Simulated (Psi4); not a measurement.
# BiF3 (SMILES [F][Bi]([F])[F]) at MP2/def2-SVPD (core potential)

Aim: the energy change on altering one bond length of BiF3 at MP2/def2-SVPD (core potential), from 2 runs. 

Program for the calculation: Psi4 1.11.

6 further runs of the same task are left out: 5 that didn't finish, 1 set aside as unsound or not needed.

## Step 1: The system as given

BiF3 has 4 atoms, charge 0, and is taken as a singlet. As SMILES, `[F][Bi]([F])[F]`. The shape comes from GFN2-xTB, which is rough for such elements, and wasn't checked as a minimum.

Bond lengths: Bi1–F2 2.022 Å, Bi1–F3 2.022 Å, Bi1–F4 2.023 Å. Angles: F2–Bi1–F3 92.6°, F2–Bi1–F4 92.6°, F3–Bi1–F4 92.7°.

## Step 2: The energy at MP2/def2-SVPD (core potential)

File run.py:

```python
import numpy as np
from ase.calculators.psi4 import Psi4
from ase import Atoms

a = Atoms(['Bi', 'F', 'F', 'F'], positions=[
    [-0.005540, 0.005290, 0.834090],
    [1.689960, -0.029630, -0.267590],
    [-0.818300, 1.475690, -0.291880],
    [-0.866120, -1.451360, -0.274610],
])
calc = Psi4(atoms=a, method='mp2', basis='def2-SVPD', memory='1600MB', num_threads=1, charge=0, multiplicity=1, label='psi4-calc')
calc.psi4.set_options({'puream': True, 'e_convergence': 1e-09, 'd_convergence': 1e-08, 'scf_type': 'pk', 'num_frozen_docc': 7, 'mp2_type': 'conv'})
a.calc = calc

print(f'energy: {a.get_potential_energy():.6f} eV')
```

On the command line:

```
$ python run.py
```

psi4-calc.dat:

```text
[...]
    !!!  WARNING: ECP capability is in beta. Please check occupations closely.  !!!
[...]
  Running in c1 symmetry.
[...]
  Nuclear repulsion =  206.428678935538358
[...]
  Multiplicity = 1
[...]
  Nalpha       = 25
  Nbeta        = 25
[...]
    Number of basis functions: 101
[...]
   @RHF iter   1:  -511.54304407320586   -2.68331e+00   6.43191e-03 DIIS/ADIIS
[...]
   @RHF iter  11:  -511.70402932550525   -4.54747e-12   4.89415e-09 DIIS
[...]
    Orbital Energies [Eh]
    ---------------------
    Doubly Occupied:
       1A    -26.263521     2A    -26.263506     3A    -26.263432
       4A     -6.813404     5A     -4.393007     6A     -4.392995
       7A     -4.388867     8A     -1.538547     9A     -1.538450
      10A     -1.517956    11A     -1.445210    12A     -1.445198
      13A     -1.440581    14A     -1.408244    15A     -1.408214
      16A     -0.826586    17A     -0.645899    18A     -0.645836
      19A     -0.639087    20A     -0.619842    21A     -0.619797
      22A     -0.605340    23A     -0.601006    24A     -0.600964
      25A     -0.510707
[...]
  @RHF Final Energy:  -511.70402932550525
   => Energetics <=
    Nuclear Repulsion Energy =            206.4286789355383576
    One-Electron Energy =               -1202.5930230669655430
    Two-Electron Energy =                 484.4603148059219961
    Total Energy =                       -511.7040293255052461
[...]
 Multipole Moments:
 ------------------------------------------------------------------------------------
     Multipole            Electronic (a.u.)      Nuclear  (a.u.)        Total (a.u.)
 ------------------------------------------------------------------------------------
 L = 1.  Multiply by 2.5417464519 to convert [e a0] to [Debye]
 Dipole X            :         -0.2439210            0.2273275           -0.0165935
 Dipole Y            :          0.2338677           -0.2171716            0.0166961
 Dipole Z            :         36.7867364          -34.2258184            2.5609180
 Magnitude           :                                                    2.5610262
[...]
	SCS-MP2 Total Energy (a.u.)        :  -512.40545645275881
	SOS-MP2 Total Energy (a.u.)        :  -512.33619170712211
	SCSN-MP2 Total Energy (a.u.)       :  -512.06974718246647
[...]
	SOS-PI-MP2 Total Energy (a.u.)     :  -512.44155210405825
[...]
	MP2 Total Energy (a.u.)            :  -512.43862554709574
[...]
```

On the terminal:

```text
energy: -13944.165254 eV
```

It took 5.1 s on 1 thread of Intel Xeon 6975P-C (Granite Rapids), shared host; peak memory 0.65 GiB.

## Step 3: The distorted shape, same level

File input.in:

```
memory 1.6 GB

molecule geom {
  Bi    -0.259841     0.010528     0.999327
  F      1.689960    -0.029630    -0.267590
  F     -1.072601     1.480928    -0.126643
  F     -1.120421    -1.446122    -0.109373
  symmetry c1
}

set puream true
set e_convergence 1e-09
set d_convergence 1e-08
set scf_type pk
set num_frozen_docc 7
set mp2_type conv

result = energy("mp2/def2-SVPD")
```

On the command line:

```
$ psi4 -i input.in -o input.out -n 1
```

input.out:

```text
[...]
    !!!  WARNING: ECP capability is in beta. Please check occupations closely.  !!!
[...]
  Running in c1 symmetry.
[...]
  Nuclear repulsion =  197.259597695609671
[...]
  Multiplicity = 1
[...]
  Nalpha       = 25
  Nbeta        = 25
[...]
    Number of basis functions: 101
[...]
   @RHF iter   1:  -511.50157436324082   -2.72201e+00   6.50341e-03 DIIS/ADIIS
[...]
   @RHF iter  13:  -511.67435036041599   -1.98952e-12   2.26136e-09 DIIS
[...]
    Orbital Energies [Eh]
    ---------------------
    Doubly Occupied:
       1A    -26.279595     2A    -26.279509     3A    -26.212623
       4A     -6.837601     5A     -4.416729     6A     -4.416204
       7A     -4.412796     8A     -1.555280     9A     -1.542596
      10A     -1.468094    11A     -1.468055    12A     -1.465036
      13A     -1.462148    14A     -1.427622    15A     -1.414055
      16A     -0.831410    17A     -0.651293    18A     -0.646845
      19A     -0.643438    20A     -0.628145    21A     -0.616389
      22A     -0.583568    23A     -0.553399    24A     -0.552939
      25A     -0.512214
[...]
  @RHF Final Energy:  -511.67435036041599
   => Energetics <=
    Nuclear Repulsion Energy =            197.2595976956096706
    One-Electron Energy =               -1184.1127297608002209
    Two-Electron Energy =                 475.1787817047745079
    Total Energy =                       -511.6743503604159855
[...]
 Multipole Moments:
 ------------------------------------------------------------------------------------
     Multipole            Electronic (a.u.)      Nuclear  (a.u.)        Total (a.u.)
 ------------------------------------------------------------------------------------
 L = 1.  Multiply by 2.5417464519 to convert [e a0] to [Debye]
 Dipole X            :         -3.5296979            2.8360646           -0.6936333
 Dipole Y            :          0.3011998           -0.2709055            0.0302943
 Dipole Z            :         38.8729942          -35.9208958            2.9520985
 Magnitude           :                                                    3.0326441
[...]
	SCS-MP2 Total Energy (a.u.)        :  -512.38396619203752
	SOS-MP2 Total Energy (a.u.)        :  -512.31417564686114
	SCSN-MP2 Total Energy (a.u.)       :  -512.04284443894687
[...]
	SOS-PI-MP2 Total Energy (a.u.)     :  -512.42081319460203
[...]
	MP2 Total Energy (a.u.)            :  -512.41690973464927
[...]
```

It took 5.1 s on 1 thread of Intel Xeon 6975P-C (Granite Rapids), shared host; peak memory 0.64 GiB.

## Step 4: Results

Level: MP2/def2-SVPD (core potential), 7 core orbitals frozen.

| quantity | value |
| --- | --- |
| first shape: total energy | -512.43863 Eh |
| first shape: HOMO energy (Hartree–Fock orbitals) | -13.90 eV |
| first shape: LUMO energy (Hartree–Fock orbitals) | 0.52 eV |
| first shape: HOMO–LUMO gap (Hartree–Fock orbitals) | 14.42 eV |
| first shape: correlation energy (7 core orbitals frozen) | -734.6 mEh |
| distorted shape: total energy | -512.41691 Eh |
| distorted shape: HOMO energy (Hartree–Fock orbitals) | -13.94 eV |
| distorted shape: LUMO energy (Hartree–Fock orbitals) | -0.45 eV |
| distorted shape: HOMO–LUMO gap (Hartree–Fock orbitals) | 13.49 eV |
| distorted shape: correlation energy (7 core orbitals frozen) | -742.6 mEh |
| energy change with the Bi1–F2 bond stretched from 2.022 to 2.326 Å | 0.591 eV |

In words: With the Bi1–F2 bond stretched from 2.022 to 2.326 Å the energy rises by 0.59 eV (57.0 kJ/mol). The first shape isn't relaxed at this level, so the change isn't measured from a minimum.
